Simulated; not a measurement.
# GeSiH3ClO (SMILES Cl[SiH]1[O][GeH2]1) at revPBE/6-31G(d) (spherical functions)

Aim: the vertical ionisation energy of GeSiH3ClO at revPBE/6-31G* (spherical functions), from 2 runs. 

The calculation is run with an electronic-structure code.

123 further runs of the same task are left out: 123 set aside as unsound or not needed.

## (1) Starting point

GeSiH3ClO: 7 atoms, total charge 0, spin state singlet. SMILES: `Cl[SiH]1[O][GeH2]1`. The coordinates come from a PBE0-D4/def2-TZVP relaxation.

Bond lengths: Cl1–Si2 2.039 Å, Si2–O3 1.633 Å, Si2–Ge4 2.255 Å, O3–Ge4 1.905 Å, Si2–H5 1.478 Å, Ge4–H6 1.535 Å, Ge4–H7 1.534 Å. Some angles: Cl1–Si2–O3 117.0°, Cl1–Si2–Ge4 122.5°, O3–Si2–Ge4 56.0°, Si2–O3–Ge4 78.8°, Si2–Ge4–O3 45.3°, Cl1–Si2–H5 107.1°, O3–Si2–H5 118.0°, Ge4–Si2–H5 126.8°, Si2–Ge4–H6 124.6°, Si2–Ge4–H7 122.6°.

## (2) The energy at revPBE/6-31G(d) (spherical functions)

Contents of in.yaml:

```yaml
basis:
  gaussian:
    orbitals: 6-31G_st_-spherical.json
crystal:
  periodic: [false, false, false]
  atoms:
    - {symbol: Cl, position_ang: [0.946700, -2.488800, 0.655700]}
    - {symbol: Si, position_ang: [-0.269300, -1.038200, -0.101800]}
    - {symbol: O, position_ang: [0.399800, 0.013200, -1.157400]}
    - {symbol: Ge, position_ang: [0.044800, 1.152900, 0.326900]}
    - {symbol: H, position_ang: [-1.538000, -1.691900, -0.484400]}
    - {symbol: H, position_ang: [-0.900200, 2.274100, -0.128200]}
    - {symbol: H, position_ang: [1.377500, 1.710600, 0.843500]}
total_charge: 0
hamiltonian:
  xc: {name: revPBE}
accuracy: high
output: {orbitals: {seedname: orbitals}}
```

The basis set 6-31G* is read from a file made from the Basis Set Exchange's data (not shown).

Run with:

```bash
$ dft run in.yaml --threads 1 --pin off --max-ram 3480MiB --events-out events.jsonl --progress --plain --runs-dir runs
```

The program printed:

```text
Warning: RAYON_NUM_THREADS=1 ignored (pool sized by the plan → 1); use --threads N
Functional definition: revPBE
  name "revPBE"
  parameter kappa = 1.245
  parameter beta = 0.06672455060314922
  exchange = pbe_x(kappa = kappa, mu = beta*pi^2/3)
  correlation = pbe_c(beta = beta)
1868 factors; integrals over basis functions are off by at most 5.8e-9 eV
mean field evaluation 1: about -78990.7098 eV, gradient 6.2e1 eV
mean field evaluation 2: about -78869.1964 eV, gradient 2.0e2 eV
mean field evaluation 4: about -78997.4515 eV, gradient 1.4e1 eV
mean field evaluation 8: about -78997.8846 eV, gradient 5.1e-1 eV
mean field evaluation 16: about -78997.8851 eV, gradient 2.2e-5 eV
mean field -78997.88507573 eV, -2903.1187298432 hartree, gradient 5.1e-8 eV, S^2 0.000000; 0 other end points of the search recorded, 0 dependent functions left out
reference -78997.88508070 eV, -2903.1187300260 hartree; 37, 37 occupied and 51, 51 virtual orbitals, 1868 factors
Total energy: -78997.88508070 eV, -2903.1187300260 hartree
```

Run time: 8.7 s. Hardware: 1 thread of Intel Xeon Platinum 8259CL at 2.50GHz (Skylake/Cascade Lake), shared host; peak memory 0.24 GiB.

## (3) The doublet cation, same level

in.yaml, as its differences from that of step 2:

```diff
@@ -1,4 +1 @@
-basis:
-  gaussian:
-    orbitals: 6-31G_st_-spherical.json
 crystal:
@@ -13,6 +10,13 @@
     - {symbol: H, position_ang: [1.377500, 1.710600, 0.843500]}
-total_charge: 0
+basis:
+  gaussian:
+    orbitals: 6-31G_st_-spherical.json
+output:
+  orbitals: {seedname: orbitals}
 hamiltonian:
   xc: {name: revPBE}
+magnetization:
+  spin_polarized: true
+  initial_magnetization: 1
+total_charge: 1
 accuracy: high
-output: {orbitals: {seedname: orbitals}}
```

The basis set 6-31G* is read from a file made from the Basis Set Exchange's data (not shown).

Run with:

```bash
$ dft run in.yaml --threads 1 --pin off --max-ram 3480MiB --events-out events.jsonl --progress --plain --runs-dir runs
```

The program printed:

```text
Warning: RAYON_NUM_THREADS=1 ignored (pool sized by the plan → 1); use --threads N
Functional definition: revPBE
  name "revPBE"
  parameter kappa = 1.245
  parameter beta = 0.06672455060314922
  exchange = pbe_x(kappa = kappa, mu = beta*pi^2/3)
  correlation = pbe_c(beta = beta)
1868 factors; integrals over basis functions are off by at most 5.8e-9 eV
mean field evaluation 1: about -78973.2363 eV, gradient 6.3e1 eV
mean field evaluation 2: about -78777.9260 eV, gradient 1.5e2 eV
mean field evaluation 4: about -78985.5476 eV, gradient 2.2e1 eV
mean field evaluation 8: about -78988.9040 eV, gradient 2.0e-1 eV
mean field evaluation 16: about -78988.8933 eV, gradient 2.1e-4 eV
mean field evaluation 32: about -78987.2548 eV, gradient 3.1e0 eV
mean field -78988.89326532 eV, -2902.7882869056 hartree, gradient 2.7e-8 eV, S^2 0.751739; 3 other end points of the search recorded, 0 dependent functions left out
reference -78988.89327027 eV, -2902.7882870876 hartree; 37, 36 occupied and 51, 52 virtual orbitals, 1868 factors
Total energy: -78988.89327027 eV, -2902.7882870876 hartree
```

Run time: 16 s. Hardware: 1 thread of Intel Xeon Platinum 8259CL at 2.50GHz (Skylake/Cascade Lake), shared host; peak memory 0.31 GiB.

## (4) What came out

Level: revPBE/6-31G* (spherical functions).

| quantity | value |
| --- | --- |
| singlet GeSiH3ClO: total energy | -2903.11873 Eh |
| singlet GeSiH3ClO: HOMO energy | -5.99 eV |
| singlet GeSiH3ClO: LUMO energy | -2.00 eV |
| singlet GeSiH3ClO: HOMO–LUMO gap | 3.99 eV |
| doublet cation: total energy | -2902.78829 Eh |
| doublet cation: HOMO energy (highest over α and β) | -12.83 eV |
| doublet cation: LUMO energy (lowest over α and β) | -11.94 eV |
| doublet cation: ⟨S²⟩ | 0.752 |
| vertical ionisation energy (to the doublet cation) | 8.992 eV |

**Reading.** The vertical ionisation energy comes to 8.99 eV (207 kcal/mol). The negative HOMO energy of the first species, 5.99 eV, lies 3.00 eV below that difference.
